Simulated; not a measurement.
# PdS2 (3R (MoS2) bulk type): optics inputs, tried as typed, part 2 of 2

Aim: run 3 optics inputs for PdS2 (3R (MoS2) bulk type) as typed, and read from each log whether it ends well.

Plane waves, PAW; the settings change from run to run, as each input shows.

## (4) Try 3

input.yaml

```yaml
crystal:
  lattice:
    - [1.7223704982, 0.9944110708, 4.8926904123]
    - [-1.7223704982, 0.9944110708, 4.8926904123]
    - [0.0, -1.9888221416, 4.8926904123]
  atoms:
    - { symbol: Pd, position: [-0.0018610676, -0.0018610676, -0.0018610676] }
    - { symbol: S, position: [0.4327826042, 0.4327826042, 0.4327826042] }
    - { symbol: S, position: [0.2357451299, 0.2357451299, 0.2357451299] }
kpoints:
  mp_grid: { grid: [6, 6, 6] }
hamiltonian:
  xc: pbe
scf:
  occupations: { method: fermi_dirac, width: 0.02 }
output:
  optics:
    e_range: [0, 15]
    de: 0.05
    sigma: 0.25
    scissors: 0
    scheme: fermi_dirac
    drude_damping: 0.1
    bands: { spectra_wanted_up_to: 15 }
    kdotp_interpolation: "off"
```

Command:

```bash
$ dft run input.yaml --threads 4 --pin off --max-ram 3686MiB --backend cpu --events-out ev --progress --plain --runs-dir out
```

Standard output:

```text
Warning: RAYON_NUM_THREADS=4 ignored (pool sized by the plan → 4); use --threads N
basis.fft_grid_basis auto: the FFT boxes are laid along the combinations [[1, 0, -1], [0, 1, -1], [0, 0, 1]] of the cell's own vectors, 3.445, 3.445 and 5.281 Å long. The dense box has 24×24×36 points. Along the cell's own vectors, as sized, it would have 36×36×36, 2.25 times as many. Of the 6 symmetry operations that the crystal satisfies within crystal.symmetry.tolerance (time reversal apart; of a slab, those that keep its plane) the dense box along the cell's own vectors carries 6, and the one as laid loses 4 of those. basis.fft_grid_basis: typed keeps the cell's own vectors: state it where this run's energies or levels are differenced outside the engine with another run's, or held beside a run that keeps those vectors.
Engine: dft, aarch64-unknown-linux-gnu
Pseudopotentials: kind: paw
Pseudopotential: Pd, paw, valence charge 18, recommended cutoff 420 eV (normal), Pd.paw
Pseudopotential: S, paw, valence charge 6, recommended cutoff 420 eV (normal), S.paw
Functional definition: PBE
  parameter kappa = 0.804
  parameter beta = 0.06672455060314922
  exchange = pbe_x(kappa = kappa, mu = beta*pi^2/3)
  correlation = pbe_c(beta = beta)
Crystal: 3 atoms, lattice volume = 50.280 Å³
Basis set: ecut = 420 eV, 977 PW (Γ), FFT grids on a1−a3, a2−a3, a3
Bands: 19, of which v1, the nominal top of the filled ones, is band 15 counted from 1 (14 counted from 0)
Symmetry: 6 space group operations
Space group: R3m (ITA 160), of the structure as read, at distance tolerance 3.7e-5 Å
k-points: 32 of 216 (time reversal used)
Non-local potential: Pd, projectors of the file, l = 0: 2, l = 1: 2, l = 2: 2, l = 3: 1
Non-local potential: S, projectors of the file, l = 0: 2, l = 1: 2, l = 2: 2
PAW form: soft (Blöchl's): semilocal exchange-correlation on the pseudo side does not see the compensation charge
PAW one-centre angular grid: Pd, 590 points (default); XC on 64 Gauss nodes
PAW one-centre angular grid: S, 110 points (default); XC on 64 Gauss nodes
Initial density: superposition of atomic densities (neutral atoms: chi_scale 0, normalization atom), corrected by the library's trained network
Initial wavefunctions: pseudopotential atomic-orbital guess
Functional: x = pbe(κ = 0.804, μ = 0.2195149727645171), c = pbe(β = 0.06672455060314922)
SCF iter   1: F=—  HF=-8776.452425 eV  |F-HF|=—  |Δ(HF+E_count)|=         —  Δρ=1.23e-2  dr2=4.00e-2  ethr=1.77e-3  ⟨swp⟩=5.4  Hψ=3024  notcnv=0
preconditioner: auto → none  [insulator: Δε(μ)=0.089 eV  Ē_g=8.945 eV  σ=0.020 eV  W_gap=0.80  n_scr=14 (ndim 8)  ℏωp=24.6 eV  f_vac=0.001  D(μ)=0.82/eV (n_scr^D=2)  ε∞_Penn≈8.5]
SCF iter   2: F=—  HF=-8776.444929 eV  |F-HF|=—  |Δ(HF+E_count)|=   7.50e-3  Δρ=4.06e-3  dr2=4.01e-3  ethr=1.33e-4  ⟨swp⟩=2.0  Hψ=987  notcnv=0  defer=1
SCF iter   3: F=—  HF=-8776.444721 eV  |F-HF|=—  |Δ(HF+E_count)|=   2.08e-4  Δρ=7.75e-4  dr2=4.54e-4  ethr=1.34e-5  ⟨swp⟩=2.7  Hψ=1131  notcnv=0  defer=1
SCF iter   4: F=—  HF=-8776.444681 eV  |F-HF|=—  |Δ(HF+E_count)|=   4.00e-5  Δρ=3.09e-4  dr2=4.40e-5  ethr=1.51e-6  ⟨swp⟩=2.0  Hψ=895  notcnv=0  defer=1
SCF iter   5: F=—  HF=-8776.444691 eV  |F-HF|=—  |Δ(HF+E_count)|=   9.96e-6  Δρ=7.62e-5  dr2=2.04e-6  ethr=1.47e-7  ⟨swp⟩=2.5  Hψ=930  notcnv=0  defer=1
SCF iter   6: F=—  HF=-8776.444687 eV  |F-HF|=—  |Δ(HF+E_count)|=   3.77e-6  Δρ=1.74e-5  dr2=7.44e-8  ethr=6.81e-9  ⟨swp⟩=2.2  Hψ=915  notcnv=0  defer=1
SCF iter   7: F=—  HF=-8776.444687 eV  |F-HF|=—  |Δ(HF+E_count)|=   3.58e-8  Δρ=3.22e-6  dr2=3.51e-9  ethr=2.48e-10  ⟨swp⟩=2.1  Hψ=907  notcnv=0  defer=1
SCF iter   8: F=—  HF=-8776.444687 eV  |F-HF|=—  |Δ(HF+E_count)|=  3.22e-10  Δρ=8.83e-7  dr2=4.42e-10  ethr=1.17e-11  ⟨swp⟩=2.2  Hψ=992  notcnv=0  defer=1
SCF iter   9: F=—  HF=-8776.444687 eV  |F-HF|=—  |Δ(HF+E_count)|=  1.64e-11  Δρ=1.99e-7  dr2=1.24e-11  ethr=1.47e-12  ⟨swp⟩=2.1  Hψ=864  notcnv=0  defer=1
SCF iter  10: F=-8776.444687 eV  HF=-8776.444687 eV  |F-HF|=3.64e-12  |Δ(HF+E_count)|=  1.09e-11  Δρ=3.37e-8  dr2=3.95e-13  ethr=1.00e-12  ⟨swp⟩=2.2  Hψ=1229  notcnv=0
SCF 1 converged in 10 iterations: F = -8776.444687 eV  dr2 = 3.95e-13
NSCF: frozen V_eff on 32 k-points
SCF converged after 10 iterations
Free energy (F): -8776.444687 eV
Harris-Foulkes:  -8776.444687 eV  (|F-HF|=3.64e-12)
Internal energy: -8776.442649 eV  (E = F + TS)
E sigma→0 (E₀):  -8776.443668 eV
Entropy (-TS):   -0.002038 eV (-0.679 meV/atom)
Fermi energy:    11.388013 eV
--- Per-component energies (eV) ---
  E_band       = -249.955181
  E_kinetic    = 723.118756
  E_local      = -3024.307271  (includes V_loc(G=0)·N_el)
  E_nonlocal   = 275.333267
  E_hartree    = 1249.568522
  E_xc         = -361.480448
  E_vxc        = -384.807714  (∫ρ·V_xc dr)
  E_paw        = -4950.197968  (= ΣΔE_a)
  E_vpaw       = -338.429436  (= ΣTr[D̂ρ^β])
  E_aug_tail   = 0.000204  (compensation charges beyond the density's cutoff)
  E_ewald      = -2688.477712
  E_smearing   = -0.002038  (= −TS)
  E_closure    = -0.000000  (closes the sum)
  Σ components = -8776.444687   (vs F -8776.444687, Δ=0.00e0)
--- Band table (eV; the first three rows and the last of 32) ---
  k-point 0: bands = ["-73.7418", "-39.6482", "-39.3679", "-39.3679", "-3.9232", "-0.5262", "4.1989", "6.8173", "6.8173", "7.3277", "7.3277", "8.9239", "11.0677", "11.0677", "12.3343", "12.3676", "12.3676", "15.9537", "18.3772"]
  k-point 1: bands = ["-73.7414", "-39.6474", "-39.3742", "-39.3695", "-3.6151", "-0.5577", "4.4859", "6.5548", "6.9025", "7.2305", "7.3068", "8.7682", "9.7131", "11.1294", "11.3133", "12.0620", "13.1950", "17.0984", "18.6551"]
  k-point 2: bands = ["-73.7408", "-39.6457", "-39.3868", "-39.3727", "-2.8514", "-0.6638", "4.7634", "5.7862", "6.5060", "7.2639", "7.8470", "8.3699", "9.3069", "10.1097", "10.9966", "11.4329", "13.2550", "16.6048", "18.0197"]
  k-point 31: bands = ["-73.7418", "-39.6483", "-39.3679", "-39.3679", "-2.9766", "-2.3455", "6.7146", "6.7146", "6.7657", "7.4317", "7.4317", "8.6189", "10.0947", "11.2978", "11.2978", "12.1853", "12.1853", "16.3454", "19.3459"]
```

It took 6.4 s on 4 threads of Arm Neoverse V1, shared host; peak memory 0.39 GiB.

optics.tsv begins:

```
# drude_damping_ev = 1e-1
# drude_plasma_energy_squared_ev2(xx yy zz xy xz yz) = 14.889791 14.889791 9.943460 0.000000 -0.000000 0.000000
# drude_plasma_energy_ev(xx yy zz) = 3.858729 3.858729 3.153325
# f_sum_n_eff(xx yy zz) = 18.216354 18.216354 18.270027 of n_electrons = 30.000000
# n_bands = 39
# n_bands_set_by = photon_energy
# valid_up_to_ev = 23.609368
```

The dielectric function from optics.tsv (yy equals xx), one row in 19 (narrow peaks fall between the rows):

```tsv
E (eV)	ε₂ xx	ε₂ zz	ε₁ xx	ε₁ zz
0.05	2390.10	1603.70	-1090.30	-651.44
1.00	56.50	68.56	-3.28	-5.29
1.95	24.93	28.70	-9.54	-6.18
2.90	12.26	18.52	-8.52	-8.15
3.85	4.02	9.95	-4.14	-7.09
4.80	3.65	5.48	0.15	-4.85
5.75	3.76	3.83	1.48	-2.49
6.70	5.22	3.61	2.42	-0.34
7.65	5.53	3.18	0.50	0.12
8.60	4.93	4.22	0.25	0.79
9.55	4.73	4.63	0.15	-0.43
10.50	4.58	3.71	-0.85	-1.08
11.45	3.39	2.58	-1.32	-0.95
12.40	2.97	3.11	-1.05	-0.74
13.35	2.65	2.64	-1.26	-1.28
14.30	1.99	1.79	-1.32	-1.55
```

## (5) How the runs ended

This closing draws on all 2 parts.

```tsv
try	settings	ended	result	time
1	PBEsol, 4×4×4, gaussian width 0.4 eV, scissors 0 eV	converged	tallest peak of ε₂: none; ε₂ is largest at the low end of the range (192.8 at 0.60 eV) (the range starts at 0.6 eV, above the onset)	2.4 s
2	PBE, 4×4×4, gaussian width 0.4 eV, scissors 0 eV	converged	tallest peak of ε₂: none; ε₂ is largest at the low end of the range (366.3 at 0.20 eV) (the range starts at 0.2 eV, above the onset)	2.8 s
3	PBE, 6×6×6, fermi-dirac width 0.25 eV, scissors 0 eV	converged	tallest peak of ε₂: none; ε₂ is largest at the low end of the range (2128.0 at 0.05 eV)	6.4 s
```

**Reading.** 3 converged. These numbers test the settings; they aren't properties of the solid.
